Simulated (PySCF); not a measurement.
# C3H8Cl2O2Si: a tour of settings

Aim: see how C3H8Cl2O2Si (`CO[SiH2]OCC(Cl)Cl`) answers to the choice of functional, basis, grid and SCF options.

Programs: PySCF 2.14.0, with density-fitted response routines of our own. Each step states its level of theory. These are calculated values for one molecule in the gas phase, unless marked as measured. Atoms are numbered from 0 throughout.

## (1) The starting structure

16 atoms, charge 0, multiplicity 1; geometry from: GFN2-xTB.

Bonds of the start (Å): C0–O1 1.40, O1–Si2 1.62, Si2–O3 1.63, O3–C4 1.39, C4–C5 1.53, C5–Cl6 1.77, C5–Cl7 1.77, C0–H8 1.09, C0–H9 1.09, C0–H10 1.09, Si2–H11 1.46, Si2–H12 1.46, C4–H13 1.10, C4–H14 1.10, C5–H15 1.09.

## (2) Spin-spin couplings: HCTH407/6-31++G**

What the job is given:

```
{"job": {"kind": "j", "xc": "HCTH407", "basis": "6-31++G**"}, "charge": 0, "multiplicity": 1}
C      2.626340     0.405576    -0.936310
O      1.434256    -0.125002    -0.440178
Si     0.849679    -0.079143     1.070170
O     -0.565941    -0.876591     1.012738
C     -1.502082    -0.920124    -0.007142
C     -2.476309     0.249729     0.092510
Cl    -1.687359     1.759088    -0.385778
Cl    -3.880040    -0.040276    -0.950037
H      2.643931     1.491697    -0.823718
H      2.692381     0.151029    -1.994930
H      3.485886    -0.014020    -0.408941
H      1.592094    -0.909066     2.006787
H      0.698886     1.303920     1.520671
H     -2.069971    -1.851711     0.104417
H     -1.015734    -0.911877    -0.988298
H     -2.833617     0.375715     1.116627
```

Level: HCTH407/6-31++G** indirect spin-spin coupling, non-relativistic, gas phase.

Run with:

```
OMP_NUM_THREADS=1 python probes_run.py task.json out
```

The driver reads the jobs from task.json and runs them one after another.

Log:

```text
coarse grid: 15264 points
cycle   1  E = -1479.4693230108  dE =  9.545e-01  |g| = 1.014e+00  |ddm| = 5.641e+00
cycle   2  E = -1478.5800192561  dE =  8.893e-01  |g| = 2.280e+00  |ddm| = 2.813e+01
cycle   3  E = -1479.6716674290  dE = -1.092e+00  |g| = 1.677e-01  |ddm| = 2.572e+01
cycle   4  E = -1479.6775911943  dE = -5.924e-03  |g| = 8.921e-02  |ddm| = 1.055e+00
cycle   5  E = -1479.6794828124  dE = -1.892e-03  |g| = 3.541e-02  |ddm| = 4.154e-01
cycle   6  E = -1479.6797883648  dE = -3.056e-04  |g| = 9.832e-03  |ddm| = 1.594e-01
cycle   7  E = -1479.6798126321  dE = -2.427e-05  |g| = 1.900e-03  |ddm| = 4.051e-02
cycle   8  E = -1479.6798134686  dE = -8.364e-07  |g| = 5.583e-04  |ddm| = 6.389e-03
final grid: 134440 points
cycle   9  E = -1479.5915200786  dE = -4.971e-05  |g| = 1.130e-02  |ddm| = 1.418e-01
cycle  10  E = -1479.5914570748  dE =  6.300e-05  |g| = 2.127e-02  |ddm| = 1.318e-01
cycle  11  E = -1479.5915458529  dE = -8.878e-05  |g| = 2.001e-03  |ddm| = 1.046e-01
cycle  12  E = -1479.5915468457  dE = -9.928e-07  |g| = 2.939e-04  |ddm| = 1.088e-02
cycle  13  E = -1479.5915468654  dE = -1.970e-08  |g| = 8.647e-05  |ddm| = 1.057e-03
cycle  14  E = -1479.5915468669  dE = -1.487e-09  |g| = 4.128e-05  |ddm| = 5.703e-04
cycle  15  E = -1479.5915468672  dE = -3.283e-10  |g| = 1.204e-05  |ddm| = 2.244e-04
converged SCF energy = -1479.5915468672

Indirect spin-spin couplings (Hz)
  i      j    bonds     total        FC       PSO       DSO        SD
  0 C    1 O    1      4.807     6.073    -1.124    -0.142         -
  0 C    2 Si   2     -0.596    -0.847     0.231     0.045    -0.024
  0 C    3 O    3     -0.105    -0.238     0.080     0.053         -
  0 C    8 H    1    143.524   142.516     0.207     0.801         -
  0 C    9 H    1    153.310   152.404     0.144     0.763         -
  0 C   10 H    1    144.631   143.609     0.230     0.792         -
  0 C   11 H    3     -0.025     0.085     0.081    -0.191         -
  0 C   12 H    3      0.071     0.114     0.049    -0.092         -
  1 O    2 Si   1     -2.241     2.973    -5.345     0.078     0.053
  1 O    4 C    3     -1.072    -1.086     0.045    -0.032         -
  1 O    8 H    2     -0.650     0.062    -0.776     0.063         -
  1 O    9 H    2     -6.774    -6.087    -0.721     0.034         -
  1 O   10 H    2     -0.610     0.088    -0.768     0.070         -
  1 O   11 H    2     -4.368    -4.665     0.126     0.172         -
  1 O   12 H    2     -5.024    -5.331     0.183     0.124         -
  1 O   13 H    4      0.228     0.204    -0.064     0.088         -
  1 O   15 H    5     -0.211    -0.246    -0.071     0.107         -
  2 Si   3 O    1     -2.978     1.608    -4.792     0.083     0.123
  2 Si   4 C    2      2.647     2.476     0.198     0.023    -0.050
  2 Si   5 C    3      0.572     0.574     0.012    -0.011    -0.003
  2 Si   8 H    3     -0.880    -0.976     0.064     0.049    -0.017
  2 Si   9 H    3    -10.418   -10.398    -0.265     0.361    -0.116
  2 Si  10 H    3     -0.926    -0.993     0.054     0.043    -0.030
  2 Si  11 H    1   -224.566  -224.284     0.994    -0.478    -0.799
  2 Si  12 H    1   -221.021  -220.611     0.862    -0.515    -0.758
  2 Si  13 H    3     -7.674    -7.698    -0.210     0.319    -0.086
  2 Si  14 H    3     -2.717    -2.931     0.249    -0.047     0.013
  3 O    4 C    1      7.133     7.497    -0.177    -0.186         -
  3 O    5 C    2     -2.272    -2.719     0.503    -0.056         -
  3 O    9 H    4      0.215     0.134    -0.064     0.146         -
  3 O   11 H    2    -14.507   -14.593     0.083     0.002         -
  3 O   12 H    2     -3.388    -3.646     0.140     0.118         -
  3 O   13 H    2     -6.849    -6.292    -0.511    -0.046         -
  3 O   14 H    2     -0.318     0.243    -0.526    -0.035         -
  3 O   15 H    3     -1.054    -0.889     0.017    -0.183         -
  4 C    5 C    1     49.181    49.814    -0.989     0.356         -
  4 C   11 H    3      2.866     3.099     0.180    -0.413         -
  4 C   12 H    3     -0.459    -0.348     0.075    -0.186         -
  4 C   13 H    1    159.118   157.988    -0.107     1.236         -
  4 C   14 H    1    153.923   152.769    -0.181     1.335         -
  4 C   15 H    2     -1.715    -1.841    -0.034     0.160         -
  5 C   11 H    4      0.531     0.628     0.159    -0.255         -
  5 C   12 H    4      0.848     0.724     0.006     0.119         -
  5 C   13 H    2      4.369     4.065     0.080     0.225         -
  5 C   14 H    2     -5.458    -5.698    -0.024     0.264         -
  5 C   15 H    1    180.581   179.576    -0.390     1.395         -
  8 H    9 H    2    -13.233   -12.726     2.000    -2.507         -
  8 H   10 H    2    -11.945   -11.531     1.972    -2.386         -
  8 H   11 H    4     -0.428     0.139     0.497    -1.064         -
  8 H   12 H    4      0.798     0.326    -0.493     0.965         -
  8 H   13 H    6     -0.367     0.000     0.699    -1.067         -
  8 H   15 H    7     -0.285     0.008     0.357    -0.650         -
  9 H   10 H    2    -13.139   -12.607     2.008    -2.540         -
  9 H   11 H    4     -0.668    -0.089     0.847    -1.426         -
  9 H   12 H    4     -0.670    -0.151     0.874    -1.392         -
  9 H   14 H    6      0.286     0.028    -0.317     0.575         -
  9 H   15 H    7     -0.333    -0.003     0.547    -0.877         -
 10 H   11 H    4      0.603     0.367    -0.333     0.569         -
 10 H   12 H    4     -0.204     0.109     0.327    -0.640         -
 10 H   13 H    6     -0.312    -0.001     0.609    -0.920         -
 10 H   14 H    6     -0.197    -0.036     0.457    -0.618         -
 10 H   15 H    7     -0.354    -0.006     0.541    -0.889         -
 11 H   12 H    2     24.526    26.133     0.342    -1.949         -
 11 H   13 H    4     -0.850    -0.457     0.669    -1.062         -
 11 H   14 H    4     -1.225    -0.443     0.594    -1.376         -
 11 H   15 H    5     -0.278     0.088     0.369    -0.735         -
 12 H   13 H    4     -0.295     0.363     0.967    -1.624         -
 12 H   14 H    4     -0.482     0.039     0.375    -0.896         -
 12 H   15 H    5      0.332    -0.017    -0.219     0.568         -
 13 H   14 H    2    -14.724   -14.918     1.468    -1.275         -
 13 H   15 H    3      1.613     1.172     0.442    -0.001         -
 14 H   15 H    3      6.954     7.465     1.732    -2.244         -
```

Wall time 83 s (1 thread of Arm Neoverse N1, shared host); peak memory 0.71 GiB.

The basis is not made for couplings: without tight functions at the nuclei these values are rough.

Couplings of 1 Hz or more over one to four bonds, nine at most for each number, with means over like pairs (isotopes 13C, 1H, 17O, 29Si):

| pair | bonds | J (Hz) | Fermi contact (Hz) | dihedral (°) |
| --- | --- | --- | --- | --- |
| Si2–H11 | 1 | -222.8 | -222.4 | – |
| C5–H15 | 1 | 180.6 | 179.6 | – |
| C4–H13 | 1 | 156.5 | 155.4 | – |
| C0–H8 | 1 | 147.2 | 146.2 | – |
| C4–C5 | 1 | 49.2 | 49.8 | – |
| O3–C4 | 1 | 7.1 | 7.5 | – |
| C0–O1 | 1 | 4.8 | 6.1 | – |
| Si2–O3 | 1 | -3.0 | 1.6 | – |
| O1–Si2 | 1 | -2.2 | 3.0 | – |
| H11–H12 | 2 | 24.5 | 26.1 | – |
| H13–H14 | 2 | -14.7 | -14.9 | – |
| H8–H9 | 2 | -12.8 | -12.3 | – |
| O3–H11 | 2 | -8.9 | -9.1 | – |
| O1–H11 | 2 | -4.7 | -5.0 | – |
| O3–H13 | 2 | -3.6 | -3.0 | – |
| O1–H8 | 2 | -2.7 | -2.0 | – |
| Si2–C4 | 2 | 2.6 | 2.5 | – |
| O3–C5 | 2 | -2.3 | -2.7 | – |
| Si2–H13 | 3 | -5.2 | -5.3 | – |
| H13–H15 | 3 | 4.3 | 4.3 | – |
| Si2–H8 | 3 | -4.1 | -4.1 | – |
| C4–H11 | 3 | 1.2 | 1.4 | – |
| O1–C4 | 3 | -1.1 | -1.1 | -35 |
| O3–H15 | 3 | -1.1 | -0.9 | -46 |

Means hide unlike values in this fixed geometry: O3–H11 from -14.5 to -3.4 Hz; O3–H13 from -6.8 to -0.3 Hz; O1–H8 from -6.8 to -0.6 Hz. They hold only if the pairs exchange fast.

The spin-dipole term was solved for some atoms only; pairs without it lack that part.

The response was solved for the nuclei of C, H, Si alone, so couplings that need other nuclei can be missing.

Quadrupole couplings from the field gradients of the same density:

| atom | isotope | eQq/h (MHz) | η |
| --- | --- | --- | --- |
| Cl7 | 35Cl | -72.0 | 0.02 |
| Cl6 | 35Cl | -71.4 | 0.04 |
| O1 | 17O | -9.402 | 0.43 |
| O3 | 17O | -9.380 | 0.30 |

## (3) Shielding tensors: wB97X/pcSseg-1

Settings changed since step 2:

```diff
@@ -1,2 +1,2 @@
-{"job": {"kind": "j", "xc": "HCTH407", "basis": "6-31++G**"}, "charge": 0, "multiplicity": 1}
+{"job": {"kind": "nmr", "xc": "wB97X", "basis": "pcSseg-1", "pop": false, "grid": 3}, "charge": 0, "multiplicity": 1}
 C      2.626340     0.405576    -0.936310
```

Method: GIAO wB97X/pcSseg-1 NMR shielding, non-relativistic, gas phase.

Log:

```text
coarse grid: 15264 points
cycle   1  E = -1479.0801365177  dE =  1.320e+00  |g| = 1.022e+00  |ddm| = 3.489e+00
cycle   2  E = -1479.0589710442  dE =  2.117e-02  |g| = 1.142e+00  |ddm| = 1.424e+00
cycle   3  E = -1479.2924650633  dE = -2.335e-01  |g| = 4.797e-02  |ddm| = 7.392e-01
cycle   4  E = -1479.2931766298  dE = -7.116e-04  |g| = 2.363e-02  |ddm| = 9.273e-02
cycle   5  E = -1479.2933068072  dE = -1.302e-04  |g| = 9.257e-03  |ddm| = 3.191e-02
cycle   6  E = -1479.2933283124  dE = -2.151e-05  |g| = 2.007e-03  |ddm| = 1.333e-02
cycle   7  E = -1479.2933300991  dE = -1.787e-06  |g| = 7.516e-04  |ddm| = 4.861e-03
final grid: 205928 points
cycle   8  E = -1479.3764308882  dE = -1.302e-04  |g| = 6.220e-03  |ddm| = 3.337e-02
cycle   9  E = -1479.3764353427  dE = -4.454e-06  |g| = 4.222e-03  |ddm| = 9.648e-03
cycle  10  E = -1479.3764382831  dE = -2.940e-06  |g| = 7.628e-04  |ddm| = 3.759e-03
cycle  11  E = -1479.3764384104  dE = -1.273e-07  |g| = 2.878e-04  |ddm| = 9.018e-04
cycle  12  E = -1479.3764384301  dE = -1.970e-08  |g| = 5.213e-05  |ddm| = 2.976e-04
cycle  13  E = -1479.3764384311  dE = -1.001e-09  |g| = 2.596e-05  |ddm| = 1.131e-04
cycle  14  E = -1479.3764384313  dE = -1.883e-10  |g| = 8.187e-06  |ddm| = 3.373e-05
converged SCF energy = -1479.3764384313

GIAO shielding tensors (ppm)
atom      isotropic    diamagn.    paramagn.     s11        s22        s33       span
  0 C      138.864     239.036    -100.172    112.713    116.180    187.698     74.985
  1 O      335.088     402.034     -66.946    298.163    341.507    365.594     67.431
  2 Si     386.711     881.152    -494.441    355.452    385.200    419.481     64.029
  3 O      297.454     397.644    -100.190    260.835    285.973    345.554     84.719
  4 C      116.417     241.717    -125.300     88.791    113.558    146.901     58.110
  5 C      108.502     246.248    -137.747     73.650    122.393    129.462     55.812
  6 Cl     708.906    1148.114    -439.208    501.477    622.765   1002.476    501.000
  7 Cl     725.358    1144.424    -419.066    435.598    697.737   1042.738    607.140
  8 H       28.047      28.103      -0.057     23.483     26.254     34.403     10.920
  9 H       27.757      27.492       0.265     23.415     25.583     34.273     10.858
 10 H       28.111      26.869       1.242     23.568     25.669     35.098     11.530
 11 H       27.247      30.420      -3.173     23.286     24.955     33.501     10.215
 12 H       26.771      31.178      -4.407     22.915     26.755     30.643      7.728
 13 H       27.663      28.404      -0.740     21.490     29.641     31.859     10.369
 14 H       27.462      29.540      -2.078     23.529     28.513     30.344      6.816
 15 H       26.326      28.378      -2.052     21.728     26.665     30.586      8.858
```

Wall time 78 s (1 thread of Arm Neoverse N1, shared host); peak memory 0.99 GiB.

Shifts follow as δ = σ(reference) − σ, with reference shieldings (ppm) from runs at the same level and on the same kind of geometry: 1H TMS 31.81, 13C TMS 189.6, 29Si TMS 357.1, 17O H2O 337.5. The references are single molecules in the gas phase, so shifts against H2O, NH3, PH3, H3PO4 or CFCl3 are not on the usual liquid scales and can be off by tens of ppm. Atoms listed in one row are averaged.

| atoms | environment | σ (ppm) | δ (ppm) |
| --- | --- | --- | --- |
| C5 | sp3 CH bonded to 2 Cl | 108.5 | 81.1 |
| C4 | sp3 CH2 bonded to O | 116.4 | 73.2 |
| C0 | methyl carbon bonded to O | 138.9 | 50.8 |
| H15 | hydrogen on an sp3 CH bonded to 2 Cl | 26.33 | 5.48 |
| H11, H12 | hydrogen on a silicon bonded to 2 O | 27.01 | 4.80 |
| H13, H14 | hydrogen on an sp3 CH2 bonded to O | 27.56 | 4.25 |
| H8, H9, H10 | hydrogen on a methyl carbon bonded to O | 27.97 | 3.84 |
| O3 | oxygen bonded to C, Si | 297.5 | 40.0 |
| O1 | oxygen bonded to C, Si | 335.1 | 2.4 |
| Si2 | silicon bonded to 2 O, 2 H | 386.7 | -29.6 |
| Cl6, Cl7 | chlorine bonded to C | 717 | – |

## (4) Shielding tensors: PBE0/pcSseg-1

Settings changed since step 3:

```diff
@@ -1,2 +1,2 @@
-{"job": {"kind": "nmr", "xc": "wB97X", "basis": "pcSseg-1", "pop": false, "grid": 3}, "charge": 0, "multiplicity": 1}
+{"job": {"kind": "nmr", "xc": "PBE0", "basis": "pcSseg-1", "pop": false}, "charge": 0, "multiplicity": 1}
 C      2.626340     0.405576    -0.936310
```

Method: GIAO PBE0/pcSseg-1 NMR shielding, non-relativistic, gas phase.

Log:

```text
coarse grid: 15264 points
cycle   1  E = -1478.4969806912  dE =  1.075e+00  |g| = 9.165e-01  |ddm| = 3.577e+00
cycle   2  E = -1478.2634857746  dE =  2.335e-01  |g| = 1.442e+00  |ddm| = 1.891e+00
cycle   3  E = -1478.6505239763  dE = -3.870e-01  |g| = 6.564e-02  |ddm| = 1.290e+00
cycle   4  E = -1478.6513467773  dE = -8.228e-04  |g| = 2.298e-02  |ddm| = 7.926e-02
cycle   5  E = -1478.6514497664  dE = -1.030e-04  |g| = 6.288e-03  |ddm| = 2.659e-02
cycle   6  E = -1478.6514572083  dE = -7.442e-06  |g| = 2.554e-03  |ddm| = 7.010e-03
final grid: 134440 points
cycle   7  E = -1478.7178769036  dE = -3.101e-05  |g| = 1.246e-02  |ddm| = 2.295e-02
cycle   8  E = -1478.7178451022  dE =  3.180e-05  |g| = 1.762e-02  |ddm| = 1.934e-02
cycle   9  E = -1478.7179067005  dE = -6.160e-05  |g| = 1.539e-03  |ddm| = 1.263e-02
cycle  10  E = -1478.7179071560  dE = -4.555e-07  |g| = 3.105e-04  |ddm| = 1.512e-03
cycle  11  E = -1478.7179071776  dE = -2.160e-08  |g| = 5.160e-05  |ddm| = 2.368e-04
cycle  12  E = -1478.7179071781  dE = -4.411e-10  |g| = 2.596e-05  |ddm| = 6.380e-05
converged SCF energy = -1478.7179071781

GIAO shielding tensors (ppm)
atom      isotropic    diamagn.    paramagn.     s11        s22        s33       span
  0 C      135.772     239.424    -103.651    109.095    112.546    185.677     76.582
  1 O      327.705     401.566     -73.861    289.092    334.521    359.501     70.409
  2 Si     381.836     881.362    -499.526    352.159    379.447    413.904     61.745
  3 O      287.639     396.845    -109.206    247.812    277.501    337.604     89.792
  4 C      113.022     242.337    -129.315     85.132    110.456    143.478     58.347
  5 C      101.238     246.604    -145.365     63.651    117.448    122.616     58.965
  6 Cl     693.023    1147.829    -454.807    488.377    605.916    984.775    496.397
  7 Cl     710.284    1144.324    -434.040    418.311    682.524   1030.017    611.706
  8 H       27.913      27.864       0.049     23.424     26.052     34.264     10.840
  9 H       27.662      27.373       0.289     23.373     25.449     34.166     10.793
 10 H       27.972      26.663       1.309     23.492     25.486     34.938     11.446
 11 H       27.017      30.196      -3.179     23.092     24.718     33.242     10.150
 12 H       26.485      30.839      -4.354     22.589     26.502     30.364      7.775
 13 H       27.485      28.281      -0.796     21.347     29.521     31.586     10.239
 14 H       27.288      29.182      -1.894     23.402     28.163     30.299      6.896
 15 H       25.967      28.308      -2.341     21.355     26.458     30.089      8.734
```

Wall time 45 s (1 thread of Arm Neoverse N1, shared host); peak memory 0.91 GiB.

Key values: δ C5 85.7, C4 73.9, C0 51.2, O3 48.4, H15 5.75, H11 4.97 ppm (means over like atoms).

## (5) NMR shieldings: PBE0/def2-SVP

Settings changed since step 4:

```diff
@@ -1,2 +1,2 @@
-{"job": {"kind": "nmr", "xc": "PBE0", "basis": "pcSseg-1", "pop": false}, "charge": 0, "multiplicity": 1}
+{"job": {"kind": "nmr", "xc": "PBE0", "basis": "def2-SVP", "pop": false, "gauge": [0, 0, 50], "scf": {"max_cycle": 90}}, "charge": 0, "multiplicity": 1}
 C      2.626340     0.405576    -0.936310
```

With the program's defaults for keys left out, this is: common gauge origin PBE0/def2-SVP NMR shielding, non-relativistic, gas phase.

Log:

```text
final grid: 134440 points
cycle   1  E = -1478.0572027262  dE =  1.024e+00  |g| = 8.909e-01  |ddm| = 4.010e+00
cycle   2  E = -1477.8298385080  dE =  2.274e-01  |g| = 1.392e+00  |ddm| = 2.050e+00
cycle   3  E = -1478.2123885650  dE = -3.826e-01  |g| = 5.762e-02  |ddm| = 1.353e+00
cycle   4  E = -1478.2130709385  dE = -6.824e-04  |g| = 1.948e-02  |ddm| = 8.169e-02
cycle   5  E = -1478.2131473875  dE = -7.645e-05  |g| = 8.175e-03  |ddm| = 2.699e-02
cycle   6  E = -1478.2131616086  dE = -1.422e-05  |g| = 2.047e-03  |ddm| = 9.530e-03
cycle   7  E = -1478.2131625582  dE = -9.496e-07  |g| = 3.929e-04  |ddm| = 2.790e-03
cycle   8  E = -1478.2131625949  dE = -3.668e-08  |g| = 1.142e-04  |ddm| = 5.396e-04
cycle   9  E = -1478.2131625980  dE = -3.091e-09  |g| = 2.896e-05  |ddm| = 1.395e-04
cycle  10  E = -1478.2131625981  dE = -1.564e-10  |g| = 1.248e-05  |ddm| = 3.526e-05
converged SCF energy = -1478.2131625981

GIAO shielding tensors (ppm)
atom      isotropic    diamagn.    paramagn.     s11        s22        s33       span
  0 C     -634.383   -1143.793     509.410  -1776.311  -1072.157    945.320   2721.630
  1 O     -858.100   -1528.595     670.495  -2257.002  -1741.214   1423.916   3680.918
  2 Si    1313.440    3251.734   -1938.294    166.097   1673.329   2100.893   1934.796
  3 O     1289.954    2855.389   -1565.435   -290.748   1828.964   2331.645   2622.394
  4 C     -102.259    -460.553     358.293  -1175.836   -262.310   1131.369   2307.205
  5 C     1581.266    2058.302    -477.036     53.800   2156.969   2533.029   2479.229
  6 Cl    1091.504     721.577     369.927    762.997   1164.926   1346.590    583.593
  7 Cl    1318.823     -42.284    1361.107    648.749   1364.623   1943.097   1294.348
  8 H     -339.771    -479.328     139.557  -1529.219   -576.324   1086.231   2615.450
  9 H    -1441.690   -4053.694    2612.004  -2402.233  -2181.670    258.833   2661.066
 10 H       81.937     798.383    -716.446  -1271.572     90.479   1426.906   2698.478
 11 H     2023.071    3586.303   -1563.232   -673.861   3039.264   3703.810   4377.671
 12 H     1525.404    2750.715   -1225.312   -885.544   2186.029   3275.727   4161.271
 13 H      243.291     313.543     -70.252  -1381.532    265.874   1845.532   3227.063
 14 H    -1441.109   -4065.791    2624.682  -2476.648  -2365.302    518.623   2995.271
 15 H     2379.883    4974.405   -2594.522    -35.683   3487.510   3687.821   3723.504
```

It took 21 s on 1 thread of Arm Neoverse N1, shared host; peak memory 0.77 GiB.

It converged, yet the result is unsound: a common gauge origin replaces GIAOs, so the shieldings depend on where the origin lies. Its shieldings differ from those of step 3 (wB97X/pcSseg-1) by up to 2354 ppm (H15).

[end of part 1 of 2]
